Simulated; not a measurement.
# ScF3: the cost of one run

Method: DFT PBE, scalar-relativistic, plane waves, PAW.

## (1) The starting structure

Symmetry: R-3c, No. 167, trigonal system. The conventional cell has a = 5.703 Å, b = 5.703 Å, c = 13.960 Å, α = 90.00°, β = 90.00°, γ = 120.00°. Around Sc (site symmetry -3) lie 6 F at 2.02 Å. F (site symmetry 2) is surrounded by 2 Sc at 2.02 Å.

Structure file:

```
Sc F
1.0
     2.85141    1.64626    4.65336
    -2.85141    1.64626    4.65336
     0.00000   -3.29252    4.65336
Sc F
2 6
Direct
  0.50000 0.50000 0.50000
  0.00000 0.00000 0.00000
  0.72658 0.25000 0.77342
  0.25000 0.77342 0.72658
  0.77342 0.72658 0.25000
  0.27342 0.75000 0.22658
  0.75000 0.22658 0.27342
  0.22658 0.27342 0.75000
```

Source of the structure: the Materials Project (structure only).

## (2) Probe: one point at the start

Input file input.yaml:

```yaml
crystal:
  lattice:
    - [2.8514083214, 1.646261362, 4.653357898]
    - [-2.8514083214, 1.646261362, 4.653357898]
    - [0.0, -3.2925227239, 4.653357898]
  atoms:
    - { symbol: Sc, position: [0.5, 0.5, 0.5] }
    - { symbol: Sc, position: [0.0, 0.0, 0.0] }
    - { symbol: F, position: [0.72658453, 0.25, 0.77341547] }
    - { symbol: F, position: [0.25, 0.77341547, 0.72658453] }
    - { symbol: F, position: [0.77341547, 0.72658453, 0.25] }
    - { symbol: F, position: [0.27341547, 0.75, 0.22658453] }
    - { symbol: F, position: [0.75, 0.22658453, 0.27341547] }
    - { symbol: F, position: [0.22658453, 0.27341547, 0.75] }
basis:
  ecutwfc: 420
kpoints:
  mp_grid: { grid: [6, 6, 6] }
hamiltonian:
  xc: pbe
scf:
  occupations: { method: gaussian, width: 0.1 }
output:
  forces: true
  stress: true
  eigenvalues: true
```

Run with:

```console
> dft run input.yaml --threads 4 --pin off --max-ram 5120MiB --backend cpu --events-out ev --progress --plain --runs-dir out
```

**Question.** How long does this run take on 4 threads of Intel Xeon 6975P-C (Granite Rapids), shared host, and how much memory does it need?

About 1.2 s, with a peak of 0.54 GiB.
